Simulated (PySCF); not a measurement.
# How the numerical set-up moves the result for FTi2⁺ (quintet)

Aim: see how much the energy and properties of FTi2⁺ (quintet) depend on the numerical set-up.

Computed with PySCF 2.14.0. Level: method and basis as typed in the scripts.

2 further runs of the same task are left out: 2 that didn't finish.

## (1) The system as given

FTi2⁺ (quintet): 3 atoms, charge 1, spin multiplicity 5.

Bond lengths: F1–Ti2 2.018 Å, F1–Ti3 2.018 Å, Ti2–Ti3 2.810 Å. Angles: Ti2–F1–Ti3 88.2°, F1–Ti2–Ti3 45.9°, F1–Ti3–Ti2 45.9°.

Geometry (Å):

```xyz
3
charge 1, multiplicity 5
F     0.0000    0.0000   -1.2086
Ti    1.4049    0.0000    0.2399
Ti   -1.4049    0.0000    0.2399
```

## (2) The base run

input.py

```python
from pyscf import gto, scf

mol = gto.M(
    atom='F 0 0 -1.2086; Ti 1.4049 0 0.2399; Ti -1.4049 0 0.2399',
    basis='sbkjc',
    ecp={'F': 'sbkjc', 'Ti': 'sbkjc'},
    charge=1,
    spin=4,
    symmetry=True,
    verbose=4,
)
mf = scf.UHF(mol)
mf.level_shift = 0.3
mf = mf.newton()
mf.kernel()
mf.dip_moment()
print('orbital energies (hartree):', [e[max(0, n-3):n+3].round(4) for e, n in zip(mf.mo_energy, mol.nelec)])
```

Command:

```bash
> OMP_NUM_THREADS=1 python input.py
```

Standard output, shortened:

```text
[lines on the frontier levels of each cycle are left out]
PySCF version 2.14.0

[INPUT] verbose = 4
[INPUT] num. atoms = 3
[INPUT] num. electrons = 30
[INPUT] charge = 1
[INPUT] spin (= nelec alpha-beta = 2S) = 4
[INPUT] symmetry True subgroup None
[INPUT] Mole.unit = angstrom
[INPUT] Symbol           X                Y                Z      unit          X                Y                Z       unit  Magmom
[INPUT]  1 F      0.000000000000   0.000000000000  -1.208600000000 AA    0.000000000000   0.000000000000  -2.283922994149 Bohr   0.0
[INPUT]  2 Ti     1.404900000000   0.000000000000   0.239900000000 AA    2.654876232401   0.000000000000   0.453345297283 Bohr   0.0
[INPUT]  3 Ti    -1.404900000000   0.000000000000   0.239900000000 AA   -2.654876232401   0.000000000000   0.453345297283 Bohr   0.0

nuclear repulsion = 71.1766182906769
point group symmetry = C2v
symmetry origin: [ 5.02742502e-17  0.00000000e+00 -1.14738465e-02]
symmetry axis x: [-0.  1. -0.]
symmetry axis y: [1. 0. 0.]
symmetry axis z: [ 0.  0. -1.]
num. orbitals of irrep A1 = 25
num. orbitals of irrep A2 = 10
num. orbitals of irrep B1 = 12
num. orbitals of irrep B2 = 23
number of shells = 26
number of NR pGTOs = 140
number of NR cGTOs = 70
basis = sbkjc
ecp = {'F': 'sbkjc', 'Ti': 'sbkjc'}
Freeze 0 electrons in irreps []
    30 free electrons in irreps A1 A2 B1 B2

******** <class 'pyscf.soscf.newton_ah.SecondOrderSymAdaptedUHF'> ********
method = SecondOrderSymAdaptedUHF
initial guess = minao
damping factor = 0
level_shift factor = 0.3
DIIS = <class 'pyscf.scf.diis.CDIIS'>
diis_start_cycle = 1
diis_space = 8
diis_damp = 0
SCF conv_tol = 1e-09
SCF conv_tol_grad = None
SCF max_cycles = 50
direct_scf = True
direct_scf_tol = 1e-13
number electrons alpha = 17  beta = 13
******** <class 'pyscf.scf.uhf_symm.SymAdaptedUHF'> Newton solver flags ********
SCF tol = 1e-09
conv_tol_grad = None
max. SCF cycles = 50
direct_scf = True
direct_scf_tol = 1e-13
max_cycle_inner = 12
max_stepsize = 0.05
ah_start_tol = 1e+09
ah_level_shift = 0
ah_conv_tol = 1e-12
ah_lindep = 1e-14
ah_start_cycle = 1
ah_max_cycle = 40
ah_grad_trust_region = 2.5
kf_interval = 4
kf_trust_region = 5
canonicalization = True
Set conv_tol_grad to 3.16228e-05

Initial guess E= -135.592743662974  |g|= 1.78184
macro= 0  E= -137.189891559643  delta_E= -1.59715  |g|= 0.826378  3 KF 15 JK
macro= 1  E= -138.03124562306  delta_E= -0.841354  |g|= 0.476988  3 KF 16 JK
macro= 2  E= -138.371022134782  delta_E= -0.339777  |g|= 0.225715  3 KF 17 JK
macro= 3  E= -138.522826477064  delta_E= -0.151804  |g|= 0.0657909  4 KF 21 JK
macro= 4  E= -138.537353570741  delta_E= -0.0145271  |g|= 0.0113395  4 KF 21 JK
macro= 5  E= -138.537654428656  delta_E= -0.000300858  |g|= 5.08317e-05  4 KF 25 JK
macro= 6  E= -138.537654428997  delta_E= -3.40833e-10  |g|= 1.26893e-05  1 KF 3 JK
Canonicalize SCF orbitals
macro X = 7  E=-138.537654428997  |g|= 1.26893e-05  total 23 KF 126 JK
converged SCF energy = -138.537654428997  <S^2> = 6.070195  2S+1 = 5.0279996

WARN: System has nonzero charge 1; the dipole moment is origin-dependent.
Location of origin: [0. 0. 0.]

Dipole moment(X, Y, Z, Debye): -0.00000, -0.00000,  1.46630
orbital energies (hartree): [array([-0.4844, -0.4281, -0.4004, -0.1953, -0.1805, -0.1733]), array([-0.8032, -0.7861, -0.37  , -0.1826, -0.1093, -0.1072])]
```

Wall time 6.4 s (1 thread of Arm Neoverse N1, shared host).

It gives: E(SCF) = -138.537654 Eh, 7 macro-iterations, ⟨S²⟩ = 6.070.

The dipole of an ion depends on the origin. No search for the lowest state was made; open d or f shells can end in a higher solution. The quintet is typed in the script; nothing here shows that it is the ground state.

## (3) Cartesian functions on

Variant 1 changes Cartesian functions: off → on.

input.py, as its differences from that of step 2:

```diff
@@ -9,2 +9,3 @@
     symmetry=True,
+    cart=True,
     verbose=4,
```

Command:

```bash
> OMP_NUM_THREADS=1 python input.py
```

Standard output:

```text
[lines on the frontier levels of each cycle are left out]
PySCF version 2.14.0

[INPUT] verbose = 4
[INPUT] num. atoms = 3
[INPUT] num. electrons = 30
[INPUT] charge = 1
[INPUT] spin (= nelec alpha-beta = 2S) = 4
[INPUT] symmetry True subgroup None
[INPUT] Mole.unit = angstrom
[INPUT] Cartesian GTO integrals (6d 10f)
[INPUT] Symbol           X                Y                Z      unit          X                Y                Z       unit  Magmom
[INPUT]  1 F      0.000000000000   0.000000000000  -1.208600000000 AA    0.000000000000   0.000000000000  -2.283922994149 Bohr   0.0
[INPUT]  2 Ti     1.404900000000   0.000000000000   0.239900000000 AA    2.654876232401   0.000000000000   0.453345297283 Bohr   0.0
[INPUT]  3 Ti    -1.404900000000   0.000000000000   0.239900000000 AA   -2.654876232401   0.000000000000   0.453345297283 Bohr   0.0

nuclear repulsion = 71.1766182906769
point group symmetry = C2v
symmetry origin: [ 5.02742502e-17  0.00000000e+00 -1.14738465e-02]
symmetry axis x: [-0.  1. -0.]
symmetry axis y: [1. 0. 0.]
symmetry axis z: [ 0.  0. -1.]
num. orbitals of irrep A1 = 28
num. orbitals of irrep A2 = 10
num. orbitals of irrep B1 = 12
num. orbitals of irrep B2 = 26
number of shells = 26
number of NR pGTOs = 152
number of NR cGTOs = 76
basis = sbkjc
ecp = {'F': 'sbkjc', 'Ti': 'sbkjc'}
Freeze 0 electrons in irreps []
    30 free electrons in irreps A1 A2 B1 B2

******** <class 'pyscf.soscf.newton_ah.SecondOrderSymAdaptedUHF'> ********
method = SecondOrderSymAdaptedUHF
initial guess = minao
damping factor = 0
level_shift factor = 0.3
DIIS = <class 'pyscf.scf.diis.CDIIS'>
diis_start_cycle = 1
diis_space = 8
diis_damp = 0
SCF conv_tol = 1e-09
SCF conv_tol_grad = None
SCF max_cycles = 50
direct_scf = True
direct_scf_tol = 1e-13
number electrons alpha = 17  beta = 13
******** <class 'pyscf.scf.uhf_symm.SymAdaptedUHF'> Newton solver flags ********
SCF tol = 1e-09
conv_tol_grad = None
max. SCF cycles = 50
direct_scf = True
direct_scf_tol = 1e-13
max_cycle_inner = 12
max_stepsize = 0.05
ah_start_tol = 1e+09
ah_level_shift = 0
ah_conv_tol = 1e-12
ah_lindep = 1e-14
ah_start_cycle = 1
ah_max_cycle = 40
ah_grad_trust_region = 2.5
kf_interval = 4
kf_trust_region = 5
canonicalization = True
Set conv_tol_grad to 3.16228e-05

Initial guess E= -135.575168081262  |g|= 1.85889
macro= 0  E= -137.326991187303  delta_E= -1.75182  |g|= 2.15258  3 KF 15 JK
macro= 1  E= -137.999117046319  delta_E= -0.672126  |g|= 1.0496  3 KF 15 JK
macro= 2  E= -138.37263221832  delta_E= -0.373515  |g|= 0.511916  3 KF 16 JK
macro= 3  E= -138.522796890811  delta_E= -0.150165  |g|= 0.153994  3 KF 18 JK
macro= 4  E= -138.539390295472  delta_E= -0.0165934  |g|= 0.00540024  5 KF 25 JK
macro= 5  E= -138.539429942219  delta_E= -3.96467e-05  |g|= 1.52322e-05  4 KF 26 JK
macro= 6  E= -138.539429942219  delta_E= -5.68434e-14  |g|= 1.1905e-05  1 KF 2 JK
Canonicalize SCF orbitals
macro X = 7  E=-138.539429942219  |g|= 1.1905e-05  total 23 KF 125 JK
converged SCF energy = -138.539429942219  <S^2> = 6.0705951  2S+1 = 5.0281587

WARN: System has nonzero charge 1; the dipole moment is origin-dependent.
Location of origin: [0. 0. 0.]

Dipole moment(X, Y, Z, Debye):  0.00000,  0.00000,  1.43909
orbital energies (hartree): [array([-0.4846, -0.4273, -0.3998, -0.1942, -0.1795, -0.1732]), array([-0.8034, -0.7862, -0.3696, -0.1825, -0.1093, -0.107 ])]
```

Wall time 7.8 s (1 thread of Arm Neoverse N1, shared host).

Result: E(SCF) = -138.539430 Eh (-0.0483 eV from the base), 7 macro-iterations, ⟨S²⟩ = 6.071.

## (4) 6-31g* (core potential off)

Variant 2 changes basis set: sbkjc → 6-31g*; core potential: on → off. The core potential changes with it: totals don't compare.

input.py, as its differences from that of step 2:

```diff
@@ -4,4 +4,3 @@
     atom='F 0 0 -1.2086; Ti 1.4049 0 0.2399; Ti -1.4049 0 0.2399',
-    basis='sbkjc',
-    ecp={'F': 'sbkjc', 'Ti': 'sbkjc'},
+    basis='6-31g*',
     charge=1,
```

Command:

```bash
> OMP_NUM_THREADS=1 python input.py
```

Standard output:

```text
[lines on the frontier levels of each cycle are left out]
PySCF version 2.14.0

[INPUT] verbose = 4
[INPUT] num. atoms = 3
[INPUT] num. electrons = 52
[INPUT] charge = 1
[INPUT] spin (= nelec alpha-beta = 2S) = 4
[INPUT] symmetry True subgroup None
[INPUT] Mole.unit = angstrom
[INPUT] Symbol           X                Y                Z      unit          X                Y                Z       unit  Magmom
[INPUT]  1 F      0.000000000000   0.000000000000  -1.208600000000 AA    0.000000000000   0.000000000000  -2.283922994149 Bohr   0.0
[INPUT]  2 Ti     1.404900000000   0.000000000000   0.239900000000 AA    2.654876232401   0.000000000000   0.453345297283 Bohr   0.0
[INPUT]  3 Ti    -1.404900000000   0.000000000000   0.239900000000 AA   -2.654876232401   0.000000000000   0.453345297283 Bohr   0.0

nuclear repulsion = 195.000984394309
point group symmetry = C2v
symmetry origin: [ 5.02742502e-17  0.00000000e+00 -1.14738465e-02]
symmetry axis x: [-0.  1. -0.]
symmetry axis y: [1. 0. 0.]
symmetry axis z: [ 0.  0. -1.]
num. orbitals of irrep A1 = 30
num. orbitals of irrep A2 = 12
num. orbitals of irrep B1 = 14
num. orbitals of irrep B2 = 26
number of shells = 30
number of NR pGTOs = 221
number of NR cGTOs = 82
basis = 6-31g*
ecp = {}
Freeze 0 electrons in irreps []
    52 free electrons in irreps A1 A2 B1 B2

******** <class 'pyscf.soscf.newton_ah.SecondOrderSymAdaptedUHF'> ********
method = SecondOrderSymAdaptedUHF
initial guess = minao
damping factor = 0
level_shift factor = 0.3
DIIS = <class 'pyscf.scf.diis.CDIIS'>
diis_start_cycle = 1
diis_space = 8
diis_damp = 0
SCF conv_tol = 1e-09
SCF conv_tol_grad = None
SCF max_cycles = 50
direct_scf = True
direct_scf_tol = 1e-13
number electrons alpha = 28  beta = 24
******** <class 'pyscf.scf.uhf_symm.SymAdaptedUHF'> Newton solver flags ********
SCF tol = 1e-09
conv_tol_grad = None
max. SCF cycles = 50
direct_scf = True
direct_scf_tol = 1e-13
max_cycle_inner = 12
max_stepsize = 0.05
ah_start_tol = 1e+09
ah_level_shift = 0
ah_conv_tol = 1e-12
ah_lindep = 1e-14
ah_start_cycle = 1
ah_max_cycle = 40
ah_grad_trust_region = 2.5
kf_interval = 4
kf_trust_region = 5
canonicalization = True
Set conv_tol_grad to 3.16228e-05

Initial guess E= -1795.00079472389  |g|= 0.69143
macro= 0  E= -1795.56191891707  delta_E= -0.561124  |g|= 0.311124  3 KF 17 JK
macro= 1  E= -1795.7786596498  delta_E= -0.216741  |g|= 0.166828  3 KF 18 JK
macro= 2  E= -1795.84509788192  delta_E= -0.0664382  |g|= 0.0714867  3 KF 20 JK
macro= 3  E= -1795.85428600961  delta_E= -0.00918813  |g|= 0.0191929  3 KF 15 JK
macro= 4  E= -1795.85554929838  delta_E= -0.00126329  |g|= 0.00941102  3 KF 12 JK
macro= 5  E= -1795.85566811045  delta_E= -0.000118812  |g|= 2.6033e-05  4 KF 21 JK
macro= 6  E= -1795.85566811045  delta_E= 1.81899e-12  |g|= 1.26051e-05  1 KF 2 JK
Canonicalize SCF orbitals
macro X = 7  E=-1795.85566811045  |g|= 1.26051e-05  total 21 KF 113 JK
converged SCF energy = -1795.85566811045  <S^2> = 6.0552564  2S+1 = 5.0220539

WARN: System has nonzero charge 1; the dipole moment is origin-dependent.
Location of origin: [0. 0. 0.]

Dipole moment(X, Y, Z, Debye): -0.00000, -0.00000,  0.64026
orbital energies (hartree): [array([-0.4725, -0.4194, -0.3847, -0.1827, -0.1786, -0.1662]), array([-0.7963, -0.7778, -0.362 , -0.1773, -0.1073, -0.1046])]
```

Wall time 11 s (1 thread of Arm Neoverse N1, shared host).

Outcome: E(SCF) = -1795.855668 Eh, 7 macro-iterations, ⟨S²⟩ = 6.055.

## (5) X2c-svpall (core potential off, X2C on)

Variant 3 changes basis set: sbkjc → x2c-svpall; core potential: on → off; spin-free X2C: off → on. The core potential changes with it: totals don't compare.

input.py, as its differences from that of step 2:

```diff
@@ -4,4 +4,3 @@
     atom='F 0 0 -1.2086; Ti 1.4049 0 0.2399; Ti -1.4049 0 0.2399',
-    basis='sbkjc',
-    ecp={'F': 'sbkjc', 'Ti': 'sbkjc'},
+    basis='x2c-svpall',
     charge=1,
@@ -12,2 +11,3 @@
 mf = scf.UHF(mol)
+mf = mf.sfx2c1e()
 mf.level_shift = 0.3
```

Command:

```bash
> OMP_NUM_THREADS=1 python input.py
```

Standard output:

```text
[lines on the frontier levels of each cycle are left out]
PySCF version 2.14.0

[INPUT] verbose = 4
[INPUT] num. atoms = 3
[INPUT] num. electrons = 52
[INPUT] charge = 1
[INPUT] spin (= nelec alpha-beta = 2S) = 4
[INPUT] symmetry True subgroup None
[INPUT] Mole.unit = angstrom
[INPUT] Symbol           X                Y                Z      unit          X                Y                Z       unit  Magmom
[INPUT]  1 F      0.000000000000   0.000000000000  -1.208600000000 AA    0.000000000000   0.000000000000  -2.283922994149 Bohr   0.0
[INPUT]  2 Ti     1.404900000000   0.000000000000   0.239900000000 AA    2.654876232401   0.000000000000   0.453345297283 Bohr   0.0
[INPUT]  3 Ti    -1.404900000000   0.000000000000   0.239900000000 AA   -2.654876232401   0.000000000000   0.453345297283 Bohr   0.0

nuclear repulsion = 195.000984394309
point group symmetry = C2v
symmetry origin: [ 5.02742502e-17  0.00000000e+00 -1.14738465e-02]
symmetry axis x: [-0.  1. -0.]
symmetry axis y: [1. 0. 0.]
symmetry axis z: [ 0.  0. -1.]
num. orbitals of irrep A1 = 31
num. orbitals of irrep A2 = 13
num. orbitals of irrep B1 = 15
num. orbitals of irrep B2 = 27
number of shells = 11
number of NR pGTOs = 180
number of NR cGTOs = 86
basis = x2c-svpall
ecp = {}
Freeze 0 electrons in irreps []
    52 free electrons in irreps A1 A2 B1 B2

******** <class 'pyscf.soscf.newton_ah.SecondOrdersfX2C1eSymAdaptedUHF'> ********
method = SecondOrdersfX2C1eSymAdaptedUHF
initial guess = minao
damping factor = 0
level_shift factor = 0.3
DIIS = <class 'pyscf.scf.diis.CDIIS'>
diis_start_cycle = 1
diis_space = 8
diis_damp = 0
SCF conv_tol = 1e-09
SCF conv_tol_grad = None
SCF max_cycles = 50
direct_scf = True
direct_scf_tol = 1e-13
number electrons alpha = 28  beta = 24

******** <class 'pyscf.x2c.sfx2c1e.SpinFreeX2CHelper'> ********
approx = 1e
xuncontract = 1
******** <class 'pyscf.x2c.sfx2c1e.sfX2C1eSymAdaptedUHF'> Newton solver flags ********
SCF tol = 1e-09
conv_tol_grad = None
max. SCF cycles = 50
direct_scf = True
direct_scf_tol = 1e-13
max_cycle_inner = 12
max_stepsize = 0.05
ah_start_tol = 1e+09
ah_level_shift = 0
ah_conv_tol = 1e-12
ah_lindep = 1e-14
ah_start_cycle = 1
ah_max_cycle = 40
ah_grad_trust_region = 2.5
kf_interval = 4
kf_trust_region = 5
canonicalization = True
Set conv_tol_grad to 3.16228e-05

Initial guess E= -1803.93177246007  |g|= 0.58379
macro= 0  E= -1804.29087365095  delta_E= -0.359101  |g|= 0.247147  3 KF 17 JK
macro= 1  E= -1804.40891480825  delta_E= -0.118041  |g|= 0.11985  3 KF 19 JK
macro= 2  E= -1804.42914449446  delta_E= -0.0202297  |g|= 0.00124026  5 KF 22 JK
macro= 3  E= -1804.42914874251  delta_E= -4.24805e-06  |g|= 7.76207e-05  2 KF 15 JK
macro= 4  E= -1804.42914874251  delta_E= -9.09495e-13  |g|= 9.09003e-06  1 KF 2 JK
Canonicalize SCF orbitals
macro X = 5  E=-1804.42914874251  |g|= 9.09003e-06  total 15 KF 81 JK
converged SCF energy = -1804.42914874251  <S^2> = 6.089338  2S+1 = 5.0356084
Dipole moment(X, Y, Z, Debye): -0.00000, -0.00000,  1.61259
orbital energies (hartree): [array([-0.4833, -0.427 , -0.3981, -0.1946, -0.1769, -0.17  ]), array([-0.8084, -0.7885, -0.3641, -0.1834, -0.0854, -0.0626])]
```

Wall time 9.7 s (1 thread of Arm Neoverse N1, shared host).

This run: E(SCF) = -1804.429149 Eh, 5 macro-iterations, ⟨S²⟩ = 6.089.

## (6) Side by side

```tsv
run	E(SCF) (hartree)	from base (eV)	cycles	gap, α spin (eV)	functions
base	-138.537654	0	7 macro	5.58	70
Cartesian functions on	-138.539430	-0.0483	7 macro	5.59	76
6-31g* (core potential off)	-1795.855668	not comparable	7 macro	5.50	82
x2c-svpall (core potential off, X2C on)	-1804.429149	not comparable	5 macro	5.54	86
```

Wall time on 1 thread of Arm Neoverse N1, shared host, start-up included: base 6.4 s; Cartesian functions on 7.8 s; 6-31g* (core potential off) 11 s; x2c-svpall (core potential off, X2C on) 9.7 s.

What this shows: Total energies from different bases, Hamiltonians or methods carry different errors, so properties are taken as differences within one set-up.
